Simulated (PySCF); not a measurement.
# C4H9NO2: NMR shifts at several levels of theory, part 2 of 2

PySCF 2.14.0. Atoms count from 0.

### Step 6. Shielding tensors: OPBE/pcSseg-1

The job: settings as JSON, then the geometry in Å.

```
{"job": {"kind": "nmr", "xc": "OPBE", "basis": "pcSseg-1", "pop": false}, "charge": 0, "multiplicity": 1}
C     -1.693202     0.509196     0.649225
C     -0.895562    -0.767712     0.430769
C      0.045140    -0.734275    -0.770487
C      1.056816     0.397950    -0.747387
N      1.877377     0.335303     0.501570
O      1.820907     1.276812     1.258351
O      2.529354    -0.668517     0.672389
H     -2.255007     0.794404    -0.255494
H     -1.042184     1.352773     0.926295
H     -2.420451     0.383728     1.464952
H     -0.310851    -0.999297     1.338379
H     -1.581030    -1.620876     0.299278
H      0.592975    -1.686385    -0.842778
H     -0.532946    -0.626458    -1.704221
H      0.596163     1.392137    -0.757471
H      1.770254     0.310498    -1.578714
```

Method: GIAO OPBE/pcSseg-1 NMR shielding, non-relativistic, gas phase.

The program printed:

```text
coarse grid: 13160 points
cycle   1  E = -362.4466857686  dE =  9.547e-01  |g| = 1.184e+00  |ddm| = 3.518e+00
cycle   2  E = -361.5985566847  dE =  8.481e-01  |g| = 2.517e+00  |ddm| = 2.198e+00
cycle   3  E = -362.7024080587  dE = -1.104e+00  |g| = 2.005e-01  |ddm| = 1.550e+00
cycle   4  E = -362.7065912154  dE = -4.183e-03  |g| = 1.642e-01  |ddm| = 2.838e-01
cycle   5  E = -362.7095559705  dE = -2.965e-03  |g| = 1.219e-01  |ddm| = 1.676e-01
cycle   6  E = -362.7125079981  dE = -2.952e-03  |g| = 2.166e-02  |ddm| = 8.954e-02
cycle   7  E = -362.7126052860  dE = -9.729e-05  |g| = 3.318e-03  |ddm| = 1.856e-02
cycle   8  E = -362.7126077804  dE = -2.494e-06  |g| = 6.707e-04  |ddm| = 3.981e-03
final grid: 126592 points
cycle   9  E = -362.7693569679  dE = -1.173e-04  |g| = 2.992e-02  |ddm| = 6.682e-02
cycle  10  E = -362.7687715265  dE =  5.854e-04  |g| = 6.403e-02  |ddm| = 6.051e-02
cycle  11  E = -362.7695099993  dE = -7.385e-04  |g| = 6.892e-03  |ddm| = 4.030e-02
cycle  12  E = -362.7695188626  dE = -8.863e-06  |g| = 2.016e-03  |ddm| = 5.578e-03
cycle  13  E = -362.7695193003  dE = -4.377e-07  |g| = 1.456e-03  |ddm| = 2.190e-03
cycle  14  E = -362.7695197255  dE = -4.252e-07  |g| = 2.404e-04  |ddm| = 1.096e-03
cycle  15  E = -362.7695197387  dE = -1.314e-08  |g| = 5.119e-05  |ddm| = 2.323e-04
cycle  16  E = -362.7695197393  dE = -6.222e-10  |g| = 1.321e-05  |ddm| = 5.884e-05
converged SCF energy = -362.7695197393

GIAO shielding tensors (ppm)
atom      isotropic    diamagn.    paramagn.     s11        s22        s33       span
  0 C      172.668     248.147     -75.479    159.944    171.806    186.253     26.309
  1 C      164.268     247.727     -83.459    154.554    165.057    173.192     18.638
  2 C      153.861     248.326     -94.465    147.655    151.691    162.237     14.582
  3 C      114.073     249.906    -135.833     78.409     92.876    170.936     92.527
  4 N     -105.563     312.000    -417.563   -216.904   -152.556     52.772    269.676
  5 O     -322.370     397.240    -719.610   -694.494   -393.419    120.804    815.298
  6 O     -283.462     398.041    -681.502   -636.800   -392.762    179.177    815.977
  7 H       30.682      29.704       0.979     26.944     28.382     36.722      9.779
  8 H       29.829      30.478      -0.649     24.813     29.268     35.407     10.594
  9 H       30.138      28.316       1.822     25.884     27.368     37.162     11.278
 10 H       29.832      31.191      -1.359     25.841     28.947     34.708      8.866
 11 H       29.793      29.872      -0.078     24.311     28.647     36.422     12.111
 12 H       28.803      30.266      -1.463     24.544     26.760     35.104     10.560
 13 H       29.826      30.622      -0.797     25.915     28.209     35.352      9.437
 14 H       26.968      31.048      -4.080     25.566     26.294     29.045      3.479
 15 H       27.141      28.882      -1.741     24.740     26.227     30.456      5.716
```

It took 49 s on 1 thread, shared host.

In short: δ C3 71.1, C2 31.3, C1 20.9, C0 12.5, H14 4.17, H12 1.91 ppm (means over like atoms).

### Step 7. NMR shieldings: B97-2/pcSseg-1

Same as in step 6 but for these lines:

```diff
@@ -1,2 +1,2 @@
-{"job": {"kind": "nmr", "xc": "OPBE", "basis": "pcSseg-1", "pop": false}, "charge": 0, "multiplicity": 1}
+{"job": {"kind": "nmr", "xc": "B97-2", "basis": "pcSseg-1", "pop": false}, "charge": 0, "multiplicity": 1}
 C     -1.693202     0.509196     0.649225
```

With the program's defaults for keys left out, this is: GIAO B97-2/pcSseg-1 NMR shielding, non-relativistic, gas phase.

The program printed:

```text
coarse grid: 13160 points
cycle   1  E = -362.4829113899  dE =  1.103e+00  |g| = 1.168e+00  |ddm| = 3.475e+00
cycle   2  E = -361.9658220249  dE =  5.171e-01  |g| = 2.142e+00  |ddm| = 1.748e+00
cycle   3  E = -362.7297483694  dE = -7.639e-01  |g| = 1.192e-01  |ddm| = 1.151e+00
cycle   4  E = -362.7316816497  dE = -1.933e-03  |g| = 8.003e-02  |ddm| = 1.460e-01
cycle   5  E = -362.7330747715  dE = -1.393e-03  |g| = 2.254e-02  |ddm| = 6.732e-02
cycle   6  E = -362.7331421380  dE = -6.737e-05  |g| = 1.300e-02  |ddm| = 2.139e-02
cycle   7  E = -362.7331741237  dE = -3.199e-05  |g| = 1.873e-03  |ddm| = 8.840e-03
cycle   8  E = -362.7331747915  dE = -6.678e-07  |g| = 3.522e-04  |ddm| = 1.740e-03
final grid: 126592 points
cycle   9  E = -362.7931469045  dE = -7.729e-05  |g| = 5.625e-03  |ddm| = 3.508e-02
cycle  10  E = -362.7931427717  dE =  4.133e-06  |g| = 7.506e-03  |ddm| = 8.930e-03
cycle  11  E = -362.7931520586  dE = -9.287e-06  |g| = 1.486e-03  |ddm| = 5.129e-03
cycle  12  E = -362.7931524382  dE = -3.796e-07  |g| = 4.290e-04  |ddm| = 1.059e-03
cycle  13  E = -362.7931524476  dE = -9.408e-09  |g| = 3.709e-04  |ddm| = 4.702e-04
cycle  14  E = -362.7931524734  dE = -2.587e-08  |g| = 5.283e-05  |ddm| = 2.475e-04
cycle  15  E = -362.7931524741  dE = -6.277e-10  |g| = 9.030e-06  |ddm| = 4.736e-05
converged SCF energy = -362.7931524741

GIAO shielding tensors (ppm)
atom      isotropic    diamagn.    paramagn.     s11        s22        s33       span
  0 C      170.937     247.750     -76.813    158.263    170.367    184.181     25.918
  1 C      163.425     247.444     -84.019    154.302    164.257    171.716     17.414
  2 C      152.731     248.095     -95.364    146.716    151.065    160.411     13.695
  3 C      110.266     249.682    -139.416     73.512     87.766    169.521     96.010
  4 N     -143.719     312.371    -456.090   -271.365   -215.936     56.143    327.508
  5 O     -351.553     397.956    -749.509   -744.753   -436.141    126.234    870.987
  6 O     -310.858     398.889    -709.747   -681.416   -434.001    182.845    864.262
  7 H       30.802      29.871       0.931     27.027     28.510     36.870      9.843
  8 H       29.985      30.809      -0.824     24.942     29.445     35.569     10.627
  9 H       30.220      28.357       1.863     25.915     27.418     37.327     11.412
 10 H       30.066      31.475      -1.409     26.069     29.161     34.966      8.897
 11 H       29.980      29.918       0.062     24.501     28.772     36.665     12.164
 12 H       28.966      30.390      -1.423     24.687     26.933     35.279     10.593
 13 H       30.051      30.795      -0.744     26.162     28.383     35.607      9.444
 14 H       27.133      31.275      -4.142     25.765     26.370     29.264      3.500
 15 H       27.314      28.903      -1.588     25.020     26.226     30.697      5.676
```

Run time: 29 s. Hardware: 1 thread, shared host.

This run: δ C3 73.4, C2 31.0, C1 20.3, C0 12.8, H14 4.15, H12 1.87 ppm (means over like atoms).

### Step 8. Shielding tensors: wB97X-D/pcSseg-1

Same as in step 7 but for these lines:

```diff
@@ -1,2 +1,2 @@
-{"job": {"kind": "nmr", "xc": "B97-2", "basis": "pcSseg-1", "pop": false}, "charge": 0, "multiplicity": 1}
+{"job": {"kind": "nmr", "xc": "wB97X-D", "basis": "pcSseg-1", "pop": false}, "charge": 0, "multiplicity": 1}
 C     -1.693202     0.509196     0.649225
```

With the program's defaults for keys left out, this is: GIAO wB97X-D/pcSseg-1 NMR shielding, non-relativistic, gas phase.

The program printed:

```text
coarse grid: 13160 points
cycle   1  E = -362.4652469104  dE =  1.343e+00  |g| = 1.213e+00  |ddm| = 3.432e+00
cycle   2  E = -362.2302238079  dE =  2.350e-01  |g| = 1.793e+00  |ddm| = 1.472e+00
cycle   3  E = -362.7331217802  dE = -5.029e-01  |g| = 6.709e-02  |ddm| = 8.386e-01
cycle   4  E = -362.7339340661  dE = -8.123e-04  |g| = 3.090e-02  |ddm| = 6.663e-02
cycle   5  E = -362.7341458144  dE = -2.117e-04  |g| = 8.159e-03  |ddm| = 2.596e-02
cycle   6  E = -362.7341630975  dE = -1.728e-05  |g| = 3.767e-03  |ddm| = 8.703e-03
cycle   7  E = -362.7341654206  dE = -2.323e-06  |g| = 2.440e-03  |ddm| = 3.801e-03
final grid: 126592 points
cycle   8  E = -362.7989691773  dE = -1.774e-04  |g| = 6.341e-03  |ddm| = 4.158e-02
cycle   9  E = -362.7989635253  dE =  5.652e-06  |g| = 9.281e-03  |ddm| = 1.088e-02
cycle  10  E = -362.7989781812  dE = -1.466e-05  |g| = 1.307e-03  |ddm| = 5.315e-03
cycle  11  E = -362.7989784173  dE = -2.361e-07  |g| = 7.582e-04  |ddm| = 1.304e-03
cycle  12  E = -362.7989785270  dE = -1.096e-07  |g| = 2.321e-04  |ddm| = 6.548e-04
cycle  13  E = -362.7989785371  dE = -1.008e-08  |g| = 3.409e-05  |ddm| = 1.728e-04
cycle  14  E = -362.7989785378  dE = -6.852e-10  |g| = 1.252e-05  |ddm| = 7.828e-05
converged SCF energy = -362.7989785378

GIAO shielding tensors (ppm)
atom      isotropic    diamagn.    paramagn.     s11        s22        s33       span
  0 C      172.133     247.740     -75.607    159.595    171.806    184.997     25.402
  1 C      165.428     247.373     -81.945    156.573    166.433    173.278     16.705
  2 C      154.354     248.014     -93.660    148.328    153.080    161.654     13.325
  3 C      109.221     249.693    -140.473     71.119     85.580    170.963     99.844
  4 N     -158.014     312.662    -470.676   -292.441   -238.837     57.234    349.675
  5 O     -363.181     398.362    -761.544   -764.368   -452.972    127.797    892.164
  6 O     -322.735     399.399    -722.133   -700.697   -450.660    183.153    883.850
  7 H       30.811      29.860       0.951     26.937     28.500     36.995     10.058
  8 H       30.016      30.800      -0.784     24.891     29.451     35.705     10.814
  9 H       30.222      28.365       1.857     25.814     27.361     37.491     11.677
 10 H       30.141      31.510      -1.369     26.073     29.181     35.169      9.096
 11 H       30.028      29.962       0.066     24.468     28.753     36.864     12.396
 12 H       29.009      30.432      -1.424     24.649     26.931     35.446     10.797
 13 H       30.114      30.830      -0.715     26.164     28.380     35.800      9.636
 14 H       27.162      31.268      -4.106     25.783     26.356     29.347      3.564
 15 H       27.337      28.953      -1.616     25.103     26.160     30.749      5.646
```

Wall time 35 s (1 thread, shared host).

Key values: δ C3 75.3, C2 30.2, C1 19.1, C0 12.4, H14 4.13, H12 1.82 ppm (means over like atoms).

### Step 9. Run by run: NMR shifts

Shifts (ppm) of some atoms, chosen among heavy atoms and hydrogens apart, means over like atoms, with basis size and wall time:

```csv
run,C3,C2,C1,H12,H10,N4,O5,functions,time
B97-D/pcSseg-1,74.0,33.0,22.1,1.93,1.45,385.4,646.4,164,47 s
HF/pcSseg-1,70.6,26.5,16.8,1.77,1.16,499.9,694.4,164,18 s
BLYP/pcSseg-1,76.5,34.4,22.8,1.93,1.45,400.8,668.4,164,50 s
OPBE/pcSseg-1,71.1,31.3,20.9,1.91,1.42,369.7,634.9,164,49 s
B97-2/pcSseg-1,73.4,31.0,20.3,1.87,1.35,406.6,662.8,164,29 s
wB97X-D/pcSseg-1,75.3,30.2,19.1,1.82,1.30,422.0,676.1,164,35 s
measured,–,–,–,2.07,1.50,–,–,–,–
```

Measured: solution, not stated per compound (mostly CDCl3 or CCl4); Pretsch, Buehlmann, Badertscher, Structure Determination of Organic Compounds, 4th ed. (2009).

### Step 10. Outcome

The summary covers parts 1 to 2.

| quantity | value |
| --- | --- |
| point group | C1 |
| rotational constants (main isotopes) | 4.23, 1.85, 1.61 GHz |
| 13C shifts against TMS (B97-D/pcSseg-1) | 74.0, 33.0, 22.1, 13.3 ppm |
| 1H shifts against TMS (B97-D/pcSseg-1, means over atoms taken as alike) | 4.21, 1.93, 1.45, 1.07 ppm |
| 15N shifts against NH3 (B97-D/pcSseg-1) | 385.4 ppm |
| 17O shifts against H2O (B97-D/pcSseg-1, means over atoms taken as alike) | 646.4 ppm |
| measured, and computed on the same scale | H14 δ 4.47, 4.21; H12 δ 2.07, 1.93; H10 δ 1.50, 1.45; H7 δ 1.07, 1.07 ppm |
| range of the shift of N4 | 369.7 to 499.9 ppm |

What this shows: Single values in the summary come from the first run of each kind that ended normally (B97-D/pcSseg-1), which need not be the best level. Over 6 steps the energy fell by 0.043 eV; of the close pairs, C3–N4 changed most, 1.474 to 1.496 Å. No frequency check was run at this level, so the end point may be a saddle. C3 (sp3 CH2 bonded to N) lies farthest downfield among carbon, at 74.0 ppm; deshielded by the electronegative neighbour. H14, H15 (mean) (hydrogen on an sp3 CH2 bonded to N) lies farthest downfield among hydrogen, at 4.21 ppm; its carbon carries N, an electronegative neighbour. Against the measured 1H shifts the unscaled results are off by 0.11 ppm on average (signed mean -0.11, 4 signals). Vibration, temperature and solvent are missing from the calculation, and it holds one conformer, so part of the miss against the measured shifts is not the functional's. Across the 6 runs the shift of N4 moves most, between 369.7 (OPBE/pcSseg-1) and 499.9 ppm (HF/pcSseg-1). For the 4 measured 1H shifts, BLYP/pcSseg-1 misses least (0.11 ppm, 50 s) and HF/pcSseg-1 most (0.25 ppm, 18 s). One molecule ranks no method: errors cancel, and vibration and temperature are missing from all runs.
